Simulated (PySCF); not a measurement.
# C₅H₅N₅V (+2): ligand-field states, part 2 of 2

PySCF 2.14.0. Atoms count from 0. The steps go on from the part before.

### 5 Ligand-field states: state-averaged CASSCF (apical angle at 105°)

The job: settings as JSON, then the geometry in Å.

```
{"job": {"kind": "lf", "basis": {"metal": "x2c-TZVPall", "ligand": "x2c-SVPall"}, "nevpt": true, "reuse": true}, "charge": 2, "metal": "V", "open_shell": "d3"}
V      0.000000     0.000000     0.000000
N      0.000000     0.000000     2.150000
C      0.000000     0.000000     3.300000
H      0.000000     0.000000     4.380000
N      2.076741     0.000000    -0.556461
C      3.187555     0.000000    -0.854103
H      4.230755     0.000000    -1.133627
N     -2.076741     0.000000    -0.556461
C     -3.187555     0.000000    -0.854103
H     -4.230755     0.000000    -1.133627
N      0.000000     2.076741    -0.556461
C      0.000000     3.187555    -0.854103
H      0.000000     4.230755    -1.133627
N     -0.000000    -2.076741    -0.556461
C     -0.000000    -3.187555    -0.854103
H     -0.000000    -4.230755    -1.133627
```

Method: state-averaged CASSCF of the metal d shell, SC-NEVPT2 on the averaged canonical orbitals, state-interaction spin-orbit coupling.

What it wrote:

```text
basis functions 213, electrons 91, active (3e, 5o)
start from the orbitals of the previous structure
stage 1: DIIS on the effective Fock matrix, level shift 0.30
cycle   1  E = -1402.7103534674  dE = -1.403e+03  max|g| = 2.554e+00
cycle   2  E = -1410.9938972810  dE = -8.284e+00  max|g| = 7.009e-01
cycle   3  E = -1411.8223918783  dE = -8.285e-01  max|g| = 2.781e-01
cycle   4  E = -1411.9368334558  dE = -1.144e-01  max|g| = 1.198e-01
cycle   5  E = -1411.9598954899  dE = -2.306e-02  max|g| = 5.695e-02
cycle   6  E = -1411.9642508131  dE = -4.355e-03  max|g| = 2.565e-02
cycle   7  E = -1411.9658402107  dE = -1.589e-03  max|g| = 1.565e-02
cycle   8  E = -1411.9662565558  dE = -4.163e-04  max|g| = 8.407e-03
cycle   9  E = -1411.9663698316  dE = -1.133e-04  max|g| = 4.524e-03
cycle  10  E = -1411.9664035758  dE = -3.374e-05  max|g| = 2.253e-03
cycle  11  E = -1411.9664126399  dE = -9.064e-06  max|g| = 1.209e-03
cycle  12  E = -1411.9664158523  dE = -3.212e-06  max|g| = 9.255e-04
cycle  13  E = -1411.9664169664  dE = -1.114e-06  max|g| = 4.180e-04
cycle  14  E = -1411.9664174283  dE = -4.618e-07  max|g| = 2.876e-04
cycle  15  E = -1411.9664176042  dE = -1.760e-07  max|g| = 1.698e-04
cycle  16  E = -1411.9664176735  dE = -6.924e-08  max|g| = 7.303e-05
cycle  17  E = -1411.9664176900  dE = -1.651e-08  max|g| = 4.080e-05
cycle  18  E = -1411.9664176950  dE = -5.015e-09  max|g| = 2.665e-05
cycle  19  E = -1411.9664176966  dE = -1.595e-09  max|g| = 1.214e-05
cycle  20  E = -1411.9664176969  dE = -2.706e-10  max|g| = 6.246e-06
converged average energy = -1411.9664176969

 mult deg   label        CASSCF/cm-1   NEVPT2/cm-1
   4   1   4B1                 0.0           0.0
   4   2   4E               5137.6        5619.3
   4   1   4A2             11280.9       11998.0
   2   1   2A1             15127.3       13402.8
   2   1   2B1             15285.0       13624.2
   2   2   2E              15613.4       13917.8
   2   1   2A2             16218.1       14544.5
   4   1   4B2             12730.1       15214.8
   2   1   2A1             18505.9       16990.6
   2   2   2E              19325.6       17858.7
   4   2   4E              15360.5       17865.3
   2   1   2B2             20029.0       18343.1
   2   2   2E              21211.1       19359.6
   2   2   2E              23670.1       22150.5
   4   1   4A2             22603.2       22584.4
   2   1   2B2             24922.6       23521.9
   2   1   2A2             24721.7       23783.0
   2   1   2B1             26147.3       24476.7
   4   2   4E              25409.6       25295.5
   2   1   2A1             27924.8       27601.1
   2   1   2B2             29689.9       28919.8
   2   1   2A2             29609.3       29460.6
   2   2   2E              30413.2       30416.4
   2   2   2E              32392.5       32967.2
   2   1   2A2             32923.6       33667.4
   2   1   2B2             37968.2       33926.8
   2   1   2B1             39878.7       36975.7
   2   1   2B1             36741.0       37028.2
   2   2   2E              38031.7       38002.7
   2   2   2E              40846.3       38062.1
   2   2   2E              42847.7       39673.4
   2   1   2A1             41184.3       39901.8
   2   1   2A2             42411.3       40091.6
   2   1   2B1             60000.4       53024.7
   2   1   2A1             58994.3       54185.6
   2   2   2E              61587.3       56279.1
   2   1   2B2             68335.4       63204.4

spin-orbit levels / cm-1
      0.00  x2  4B1 1.00
      1.93  x2  4B1 1.00
   5521.72  x2  4E 1.00
   5593.50  x2  4E 1.00
   5660.19  x2  4E 1.00
   5723.07  x2  4E 1.00
  11997.50  x2  4A2 1.00
  11998.50  x2  4A2 1.00
  13408.83  x2  2A1 0.99
  13590.94  x2  2B1 0.94 2E 0.05
  13896.53  x2  2E 0.97
  13943.80  x2  2E 0.94 2B1 0.05
  14554.39  x2  2A2 0.99
  15219.97  x2  4B2 0.99
  15226.56  x2  4B2 0.98
  16998.60  x2  2A1 0.98
  17793.58  x2  2E 0.62 4E 0.37
  17823.80  x2  4E 0.90 2E 0.07
  17854.68  x2  4E 0.54 2E 0.45
  17902.05  x2  4E 0.69 2E 0.31
  17922.32  x2  4E 0.98
  17952.98  x2  2E 0.53 4E 0.46
  18366.99  x2  2B2 0.96 4E 0.03
  19357.68  x2  2E 0.99
  19395.51  x2  2E 0.99
  22101.07  x2  2E 0.98
  22157.59  x2  2E 0.92 4A2 0.07
  22605.93  x2  4A2 0.98
  22630.33  x2  4A2 0.93 2E 0.07
  23537.96  x2  2B2 0.99
```

It took 33 s on 1 thread of Arm Neoverse N1, shared host; peak memory 0.59 GiB.

In short:

```tsv
quantity	value
spin-orbit constant ζ	162 cm⁻¹
```

Powder susceptibility:

```tsv
T (K)	χT (cm³ K/mol)	μ(eff)
2	1.680	3.67
20	1.788	3.78
100	1.807	3.80
300	1.851	3.85
```

### 6 Ligand-field states: state-averaged CASSCF (apical angle at 110°)

The job: settings as JSON, then the geometry in Å.

```
{"job": {"kind": "lf", "basis": {"metal": "x2c-TZVPall", "ligand": "x2c-SVPall"}, "nevpt": true, "reuse": true}, "charge": 2, "metal": "V", "open_shell": "d3"}
V      0.000000     0.000000     0.000000
N      0.000000     0.000000     2.150000
C      0.000000     0.000000     3.300000
H      0.000000     0.000000     4.380000
N      2.020339     0.000000    -0.735343
C      3.100986     0.000000    -1.128666
H      4.115854     0.000000    -1.498048
N     -2.020339     0.000000    -0.735343
C     -3.100986     0.000000    -1.128666
H     -4.115854     0.000000    -1.498048
N      0.000000     2.020339    -0.735343
C      0.000000     3.100986    -1.128666
H      0.000000     4.115854    -1.498048
N     -0.000000    -2.020339    -0.735343
C     -0.000000    -3.100986    -1.128666
H     -0.000000    -4.115854    -1.498048
```

With the program's defaults for keys left out, this is: state-averaged CASSCF of the metal d shell, SC-NEVPT2 on the averaged canonical orbitals, state-interaction spin-orbit coupling.

What it wrote:

```text
basis functions 213, electrons 91, active (3e, 5o)
start from the orbitals of the previous structure
stage 1: DIIS on the effective Fock matrix, level shift 0.30
cycle   1  E = -1407.8665359655  dE = -1.408e+03  max|g| = 1.921e+00
cycle   2  E = -1411.5643820337  dE = -3.698e+00  max|g| = 6.015e-01
cycle   3  E = -1411.9094114640  dE = -3.450e-01  max|g| = 1.996e-01
cycle   4  E = -1411.9538370658  dE = -4.443e-02  max|g| = 5.974e-02
cycle   5  E = -1411.9614129379  dE = -7.576e-03  max|g| = 2.856e-02
cycle   6  E = -1411.9626692828  dE = -1.256e-03  max|g| = 1.318e-02
cycle   7  E = -1411.9630440157  dE = -3.747e-04  max|g| = 8.048e-03
cycle   8  E = -1411.9631467009  dE = -1.027e-04  max|g| = 4.452e-03
cycle   9  E = -1411.9631737695  dE = -2.707e-05  max|g| = 2.470e-03
cycle  10  E = -1411.9631809101  dE = -7.141e-06  max|g| = 1.254e-03
cycle  11  E = -1411.9631826954  dE = -1.785e-06  max|g| = 5.783e-04
cycle  12  E = -1411.9631831519  dE = -4.565e-07  max|g| = 2.583e-04
cycle  13  E = -1411.9631832508  dE = -9.892e-08  max|g| = 1.057e-04
cycle  14  E = -1411.9631832749  dE = -2.408e-08  max|g| = 6.397e-05
cycle  15  E = -1411.9631832830  dE = -8.121e-09  max|g| = 3.738e-05
cycle  16  E = -1411.9631832859  dE = -2.920e-09  max|g| = 2.435e-05
cycle  17  E = -1411.9631832871  dE = -1.140e-09  max|g| = 1.468e-05
cycle  18  E = -1411.9631832876  dE = -5.712e-10  max|g| = 7.405e-06
converged average energy = -1411.9631832876

 mult deg   label        CASSCF/cm-1   NEVPT2/cm-1
   4   1   4B1                 0.0           0.0
   4   2   4E               3704.3        4051.5
   4   1   4A2              9781.0       10769.4
   2   2   2E              14948.5       13164.2
   2   1   2A1             15043.6       13389.1
   2   1   2B1             15172.3       13527.4
   4   1   4B2             11739.6       14039.9
   2   1   2A2             16192.5       14507.4
   2   1   2A1             16550.2       14719.3
   4   2   4E              13152.5       15420.4
   2   2   2E              17992.4       16560.6
   2   1   2B2             19180.9       17696.0
   2   2   2E              20960.0       18931.3
   4   1   4A2             20375.7       19598.4
   2   2   2E              22407.9       20924.2
   2   1   2B2             23284.8       21226.4
   2   1   2A2             23930.7       22901.7
   4   2   4E              23272.4       22903.8
   2   1   2B1             25490.7       23750.8
   2   1   2A1             26796.0       26424.9
   2   1   2B2             28298.3       27606.2
   2   1   2A2             27837.5       27706.9
   2   2   2E              28294.3       28019.2
   2   1   2A2             30108.3       30370.6
   2   2   2E              30142.8       30468.8
   2   1   2B2             37066.3       32963.6
   2   1   2B1             33318.2       33247.3
   2   1   2B1             38113.6       34963.9
   2   2   2E              35492.5       35324.5
   2   2   2E              39091.3       36043.7
   2   1   2A2             39780.2       36983.5
   2   2   2E              40738.5       37361.8
   2   1   2A1             38568.3       37806.7
   2   1   2B1             57706.8       50503.2
   2   1   2A1             56575.7       50630.2
   2   2   2E              59197.0       53356.7
   2   1   2B2             64560.5       59032.6

spin-orbit levels / cm-1
      0.00  x2  4B1 1.00
      3.19  x2  4B1 1.00
   3954.87  x2  4E 1.00
   4028.82  x2  4E 1.00
   4096.95  x2  4E 1.00
   4160.82  x2  4E 1.00
  10769.97  x2  4A2 1.00
  10773.48  x2  4A2 1.00
  13111.46  x2  2E 0.96
  13161.22  x2  2E 0.93 2B1 0.06
  13403.01  x2  2A1 0.98
  13502.57  x2  2B1 0.85 4B2 0.09 2E 0.06
  14041.59  x2  4B2 0.99
  14071.42  x2  4B2 0.89 2B1 0.08
  14502.67  x2  2A2 0.95 2A1 0.04
  14749.03  x2  2A1 0.94 2A2 0.03
  15393.97  x2  4E 0.99
  15448.59  x2  4E 0.97
  15473.84  x2  4E 0.98
  15491.61  x2  4E 0.98
  16547.87  x2  2E 1.00
  16598.08  x2  2E 1.00
  17710.45  x2  2B2 0.99
  18861.43  x2  2E 0.95 4A2 0.05
  18969.09  x2  2E 0.98
  19621.93  x2  4A2 0.98
  19639.05  x2  4A2 0.95 2E 0.05
  20898.43  x2  2E 0.99
  20963.31  x2  2E 0.96
  21256.52  x2  2B2 0.97
```

Run time: 31 s. Hardware: 1 thread of Arm Neoverse N1, shared host; peak memory 0.59 GiB.

From this job:

```tsv
quantity	value
spin-orbit constant ζ	162 cm⁻¹
```

Powder susceptibility:

```tsv
T (K)	χT (cm³ K/mol)	μ(eff)
2	1.536	3.50
20	1.756	3.75
100	1.784	3.78
300	1.842	3.84
```

### 7 Ligand field across the series

From the NEVPT2 states (cm⁻¹; the spread is that of the fitted one-electron ligand-field levels):

```tsv
step	setting	ground state	next state	orbital spread	Racah B	ζ	μ(eff), 300 K
2	as given	4B1	4E at 6943	14895	793	163	3.85
3	apical angle at 90	4B1	4E at 8518	16300	806	165	3.85
4	apical angle at 95	4B1	4E at 7929	15810	802	164	3.85
5	apical angle at 105	4B1	4E at 5619	14072	779	162	3.85
6	apical angle at 110	4B1	4E at 4052	13007	757	162	3.84
```

### 8 Results

This closing draws on all 2 parts.

| quantity | value |
| --- | --- |
| spin-orbit constant ζ (step 2, state-averaged CASSCF) | 163 cm⁻¹ |
| ground multiplicity, μ(eff) at 300 K (step 2, 5 donors at 2.15 Å) | 4, 3.85 μB |
| ground multiplicity, μ(eff) at 300 K (step 3, 5 donors at 2.15 Å) | 4, 3.85 μB |
| ground multiplicity, μ(eff) at 300 K (step 4, 5 donors at 2.15 Å) | 4, 3.85 μB |
| ground multiplicity, μ(eff) at 300 K (step 5, 5 donors at 2.15 Å) | 4, 3.85 μB |
| ground multiplicity, μ(eff) at 300 K (step 6, 5 donors at 2.15 Å) | 4, 3.84 μB |

**Reading.** The spread of the ligand-field levels runs from 13007 cm⁻¹ (apical angle at 110) to 16300 cm⁻¹ (apical angle at 90); μ(eff) at 300 K: 3.84 to 3.85 μB.
